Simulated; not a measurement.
# LaLuN2 (ordered alloy on rocksalt lattice): Wannier inputs, tried as typed, part 2 of 2

Which of these Wannier inputs for LaLuN2 (ordered alloy on rocksalt lattice) end well? Each is run as it stands.

Plane waves, PAW; the settings change from run to run, as each input shows; no spin-orbit coupling unless a run is so named.

## 6. Run 5

input.yaml

```yaml
crystal:
  lattice:
    - [3.5761113832, 0.0, 0.0]
    - [0.0, 3.5761113832, 0.0]
    - [0.0, 0.0, 5.0542413923]
  atoms:
    - { symbol: La, position: [0.0, 0.0, 0.0] }
    - { symbol: "N", position: [0.0, 0.0, 0.5] }
    - { symbol: Lu, position: [0.5, 0.5, 0.5] }
    - { symbol: "N", position: [0.5, 0.5, 0.0] }
kpoints:
  mp_grid: { grid: [6, 6, 4] }
  band_path:
    path:
      - [[0.0, 0.0, 0.0], [-6.448747241798e-52, 0.5, 0.0], [0.5, 0.5, 0.0], [0.0, 0.0, 0.0], [0.0, 0.0, 0.5], [-6.448747241798e-52, 0.5, 0.5], [0.5, 0.5, 0.5], [0.0, 0.0, 0.5]]
      - [[-6.448747241798e-52, 0.5, 0.0], [-6.448747241798e-52, 0.5, 0.5]]
      - [[0.5, 0.5, 0.0], [0.5, 0.5, 0.5]]
    npoints: 10
hamiltonian:
  xc: pbe
scf:
  occupations: { method: fermi_dirac, width: 0.02 }
  n_extra_bands: 6
output:
  forces: false
  stress: false
  eigenvalues: true
  wannier:
    kmesh: [1, 1, 1]
    projections:
      - { species: Lu, l: d, shell: 5 }
      - { species: La, l: d, shell: 5 }
      - { species: "N", l: p, shell: 2 }
    minimise: true
    write_hr: true
    conv_tol: 1.0e-08
    max_iter: 1000
  write_density: true
  write_potential: true
  elf: true
  volumetric_format: npy
```

Started as:

```sh
$ dft run input.yaml --threads 4 --pin off --max-ram 3686MiB --backend cpu --events-out ev --progress --plain --runs-dir out
```

The log of the run:

```text
Warning: RAYON_NUM_THREADS=4 ignored (pool sized by the plan → 4); use --threads N
La: projections on atomic orbitals take those of the free atom [Kr 4d10] 4f0 5s2 5p6 5d1 6s2, of charge +0.00 (hamiltonian.pseudopotentials.projection_atoms); the dataset's partial waves leave at most 1.9e-5 of an orbital's norm unspanned inside its sphere
Lu: projections on atomic orbitals take those of the free atom [Kr 4d10] 4f14 5s2 5p6 5d1 6s2, of charge +0.00 (hamiltonian.pseudopotentials.projection_atoms); the dataset's partial waves leave at most 5.1e-5 of an orbital's norm unspanned inside its sphere
scf.n_extra_bands = 6 over 23 filled bands (N_el = 46.0): the run solves 29 bands
Engine: dft, aarch64-unknown-linux-gnu
Pseudopotentials: kind: paw
Pseudopotential: La, paw, valence charge 11, recommended cutoff 420 eV (normal), La.paw
Pseudopotential: N, paw, valence charge 5, recommended cutoff 420 eV (normal), N.paw
Pseudopotential: Lu, paw, valence charge 25, recommended cutoff 420 eV (normal), Lu.paw
Functional definition: PBE
  parameter kappa = 0.804
  parameter beta = 0.06672455060314922
  exchange = pbe_x(kappa = kappa, mu = beta*pi^2/3)
  correlation = pbe_c(beta = beta)
Crystal: 4 atoms, lattice volume = 64.637 Å³
Basis set: ecut = 420 eV, 1245 PW (Γ)
Bands: 29, of which v1, the nominal top of the filled ones, is band 23 counted from 1 (22 counted from 0)
Symmetry: 16 space group operations
Space group: P4/mmm (ITA 123), of the structure as read, at distance tolerance 4.0e-5 Å
k-points: 30 of 144
Non-local potential: La, projectors of the file, l = 0: 3, l = 1: 2, l = 2: 2, l = 3: 3
Non-local potential: N, projectors of the file, l = 0: 2, l = 1: 2, l = 2: 1
Non-local potential: Lu, projectors of the file, l = 0: 3, l = 1: 2, l = 2: 2, l = 3: 3
PAW form: soft (Blöchl's): semilocal exchange-correlation on the pseudo side does not see the compensation charge
PAW one-centre angular grid: La, 590 points (default); XC on 64 Gauss nodes
PAW one-centre angular grid: N, 110 points (default); XC on 64 Gauss nodes
PAW one-centre angular grid: Lu, 590 points (default); XC on 64 Gauss nodes
Initial density: superposition of atomic densities (neutral atoms: chi_scale 0, normalization atom), corrected by the library's trained network
Initial wavefunctions: pseudopotential atomic-orbital guess
Functional: x = pbe(κ = 0.804, μ = 0.2195149727645171), c = pbe(β = 0.06672455060314922)
SCF iter   1: F=—  HF=-21755.943727 eV  |F-HF|=—  |Δ(HF+E_count)|=         —  Δρ=1.76e-3  dr2=2.30e-3  ethr=1.77e-3  ⟨swp⟩=6.3  Hψ=4377  notcnv=0
preconditioner: auto → Kerker (q_TF=auto, 2.578 Å⁻¹)  [metal: Δε(μ)=0.056 eV  Ē_g=13.449 eV  σ=0.020 eV  W_gap=0.48  n_scr=20 (ndim 8)  ℏωp=30.6 eV  f_vac=0.000  D(μ)=0.47/eV (n_scr^D=0)]
SCF iter   2: F=—  HF=-21755.941069 eV  |F-HF|=—  |Δ(HF+E_count)|=   2.66e-3  Δρ=1.13e-3  dr2=1.01e-3  ethr=5.01e-6  ⟨swp⟩=3.2  Hψ=2732  notcnv=0  defer=43
preconditioner: auto → Resta (q_TF=auto, 2.578 Å⁻¹)  ε∞=6.2  [insulator: Δε(μ)=0.069 eV  Ē_g=13.457 eV  σ=0.020 eV  W_gap=0.58  n_scr=20 (ndim 8)  ℏωp=30.6 eV  f_vac=0.000  D(μ)=0.41/eV (n_scr^D=0)  ε∞_Penn≈6.2]
SCF iter   3: F=—  HF=-21755.941020 eV  |F-HF|=—  |Δ(HF+E_count)|=   4.91e-5  Δρ=7.02e-4  dr2=5.99e-4  ethr=2.20e-6  ⟨swp⟩=2.0  Hψ=1635  notcnv=0  defer=43
SCF iter   4: F=—  HF=-21755.940900 eV  |F-HF|=—  |Δ(HF+E_count)|=   1.20e-4  Δρ=2.38e-4  dr2=4.64e-5  ethr=1.30e-6  ⟨swp⟩=2.0  Hψ=1323  notcnv=0  defer=43
SCF iter   5: F=—  HF=-21755.940892 eV  |F-HF|=—  |Δ(HF+E_count)|=   7.66e-6  Δρ=1.25e-4  dr2=9.37e-6  ethr=1.01e-7  ⟨swp⟩=2.2  Hψ=1583  notcnv=0  defer=43
SCF iter   6: F=—  HF=-21755.940890 eV  |F-HF|=—  |Δ(HF+E_count)|=   2.78e-6  Δρ=5.25e-5  dr2=1.19e-6  ethr=2.04e-8  ⟨swp⟩=3.1  Hψ=1761  notcnv=0  defer=43
SCF iter   7: F=—  HF=-21755.940890 eV  |F-HF|=—  |Δ(HF+E_count)|=   2.59e-7  Δρ=1.67e-5  dr2=1.18e-7  ethr=2.59e-9  ⟨swp⟩=3.1  Hψ=1848  notcnv=0  defer=43
SCF iter   8: F=-21755.940890 eV  HF=-21755.940890 eV  |F-HF|=1.87e-8  |Δ(HF+E_count)|=   8.16e-8  Δρ=7.71e-6  dr2=3.38e-8  ethr=2.17e-10  ⟨swp⟩=9.9  Hψ=3970  notcnv=0
SCF 1 converged in 8 iterations: F = -21755.940890 eV  dr2 = 3.38e-8
NSCF: frozen V_eff on 93 k-points
NSCF: frozen V_eff on 1 k-points
NSCF: frozen V_eff on 1 k-points
NSCF: frozen V_eff on 1 k-points
SCF converged after 8 iterations
Free energy (F): -21755.940890 eV
Harris-Foulkes:  -21755.940890 eV  (|F-HF|=1.87e-8)
Internal energy: -21755.940375 eV  (E = F + TS)
E sigma→0 (E₀):  -21755.940633 eV
Entropy (-TS):   -0.000514 eV (-0.129 meV/atom)
Fermi energy:    13.814583 eV
--- Per-component energies (eV) ---
  E_band       = 89.853025
  E_kinetic    = 871.276289
  E_local      = -7635.639908  (includes V_loc(G=0)·N_el)
  E_nonlocal   = 762.628914
  E_hartree    = 3200.073409
  E_xc         = -480.224470
  E_vxc        = -561.884064  (∫ρ·V_xc dr)
  E_paw        = -13043.762845  (= ΣΔE_a)
  E_vpaw       = 253.321469  (= ΣTr[D̂ρ^β])
  E_aug_tail   = 0.000213  (compensation charges beyond the density's cutoff)
  E_ewald      = -5430.291977
  E_smearing   = -0.000514  (= −TS)
  E_closure    = -0.000000  (closes the sum)
  Σ components = -21755.940890   (vs F -21755.940890, Δ=0.00e0)
--- Band table (eV; the first three rows and the last of 30) ---
  k-point 0: bands = ["-41.6047", "-16.8200", "-12.3328", "-12.2135", "-12.2135", "-0.9530", "-0.2515", "-0.2515", "0.8364", "1.3468", "9.5784", "9.5784", "9.6066", "9.6330", "9.6748", "9.6762", "9.6762", "12.5486", "13.1612", "13.1612", "13.4500", "13.4500", "13.6031", "13.6758", "16.3734", "16.6560", "16.6560", "16.6720", "17.7559"]
  k-point 1: bands = ["-41.6047", "-16.8215", "-12.3279", "-12.2130", "-12.2130", "-1.5349", "-0.2531", "-0.2531", "1.4691", "1.7756", "9.5766", "9.5766", "9.6114", "9.6303", "9.6745", "9.6774", "9.6774", "11.6878", "12.3135", "13.0049", "13.0049", "13.3464", "13.3464", "13.9601", "15.8926", "17.0587", "17.2959", "17.2959", "18.0748"]
  k-point 2: bands = ["-41.6047", "-16.8230", "-12.3230", "-12.2125", "-12.2125", "-1.9033", "-0.2546", "-0.2546", "1.6067", "2.5563", "9.5744", "9.5744", "9.6198", "9.6277", "9.6742", "9.6790", "9.6790", "10.9758", "11.2622", "12.8731", "12.8731", "13.2542", "13.2542", "14.7286", "14.7996", "17.2968", "17.8757", "17.8757", "18.1166"]
  k-point 29: bands = ["-41.5920", "-16.5367", "-12.3898", "-12.3898", "-12.3014", "-1.4963", "-1.3687", "-1.3687", "1.3664", "2.8205", "9.5913", "9.6301", "9.6301", "9.6726", "9.6726", "9.6734", "9.7066", "11.0603", "11.3553", "11.3553", "11.7932", "13.7022", "13.7022", "16.4634", "16.4634", "17.6309", "17.6309", "18.1796", "18.1796"]
Wannier search: line search 1 of at most 1000: gauge-dependent spread (as the search counts it) 1.2173218 Å², largest recent change 2.1e-2 Å² and fall left 1.5e-6 Å² against conv_tol 1.0e-8 Å², 0 stops escaped
```

Run time: 2.1 s. Hardware: 4 threads of Arm Neoverse V2, shared host; peak memory 0.41 GiB.

wannier.win names the bands that the functions span: combinations of 2-41 (counted from 1; 23 are filled by count, though the bands overlap). Combinations are drawn from entangled bands, so such a model needn't follow any one band.

The head of wannier.spreads.toml:

```toml
omega_i_ang2 = 12.054351781727965
omega_d_ang2 = 0.000000000000000000000000000003896225803128438
omega_od_ang2 = 1.0685022395790993
omega_total_ang2 = 13.122854021307063
least_projectability = 0.8883648798162583
b_vectors_match_mmn = true
n_iter = 20
converged = true
rejected_fitted_steps = 0
```

The functions (centres in Å, on-site energies from the highest level of the last filled band):

| n | x | y | z | spread (Å²) | on-site (eV) | nearest atoms | distance (Å) |
| --- | --- | --- | --- | --- | --- | --- | --- |
| 1 | 1.788 | 1.788 | 2.527 | 0.904 | 1.443 | Lu3 | 0.00 |
| 2 | 1.788 | 1.788 | 2.527 | 0.871 | 5.067 | Lu3 | 0.00 |
| 3 | 1.788 | 1.788 | 2.527 | 0.871 | 5.067 | Lu3 | 0.00 |
| 4 | 1.788 | 1.788 | 2.527 | 0.904 | 1.443 | Lu3 | 0.00 |
| 5 | 1.788 | 1.788 | 2.527 | 0.752 | 5.299 | Lu3 | 0.00 |
| 6 | 0.000 | 1.788 | 0.000 | 0.923 | -0.970 | 4 atoms | 1.79 |
| 7 | 0.000 | 0.000 | 0.000 | 1.014 | 5.688 | La1 | 0.00 |
| 8 | 0.000 | 0.000 | 0.000 | 1.014 | 5.688 | La1 | 0.00 |
| 9 | 1.788 | 0.000 | 0.000 | 0.923 | -0.970 | 4 atoms | 1.79 |
| 10 | 0.000 | 0.000 | 0.000 | 0.831 | 6.577 | La1 | 0.00 |
| 11 | 0.000 | 0.000 | 2.527 | 0.763 | -0.359 | N2 | 0.00 |
| 12 | 0.000 | 0.000 | 2.527 | 0.628 | -0.775 | N2 | 0.00 |
| 13 | 0.000 | 0.000 | 2.527 | 0.628 | -0.775 | N2 | 0.00 |
| 14 | 1.788 | 1.788 | 0.000 | 0.819 | -1.357 | N4 | 0.00 |
| 15 | 1.788 | 1.788 | 0.000 | 0.639 | -0.476 | N4 | 0.00 |
| 16 | 1.788 | 1.788 | 0.000 | 0.639 | -0.476 | N4 | 0.00 |

Along the path each interpolated band stays within 1.99, 1.53, 1.71, 1.72, 1.95, 2.02, 2.07, 2.34, 2.29, 2.01, 0.89, 0.95 and so on, 4.22 at most for the rest, eV of the nearest computed level, from the lowest band up.

Misses of an eV or more mean that the model does not follow those bands.

Diagnosis: The run ends without an error, but its result can't be used. The Wannier mesh is a single point. Fix: use at least a few divisions an axis.

## 7. Summary

What follows sums up all 2 parts.

| run | settings | ended | result | fault | time |
| --- | --- | --- | --- | --- | --- |
| 1 | PBE, 8 functions, 6×6×4 | ended with warnings |  | the eigensolver left some bands unconverged | 4.5 s |
| 2 | PBE, 6 functions, 6×6×4 | ended with warnings |  | the eigensolver left some bands unconverged | 4.3 s |
| 3 | PBE, 16 functions, 6×6×4 | ended with warnings |  | the eigensolver left some bands unconverged | 8.3 s |
| 4 | PBE, 10 functions, 6×6×4 | ended with warnings |  | the eigensolver left some bands unconverged | 6.6 s |
| 5 | PBE, 16 functions, 1×1×1 | converged | spread 13.12 Å² | the Wannier mesh is a single point | 2.1 s |

**Reading.** 4 ended with warnings, 1 converged. These numbers test the settings; they aren't properties of the solid.
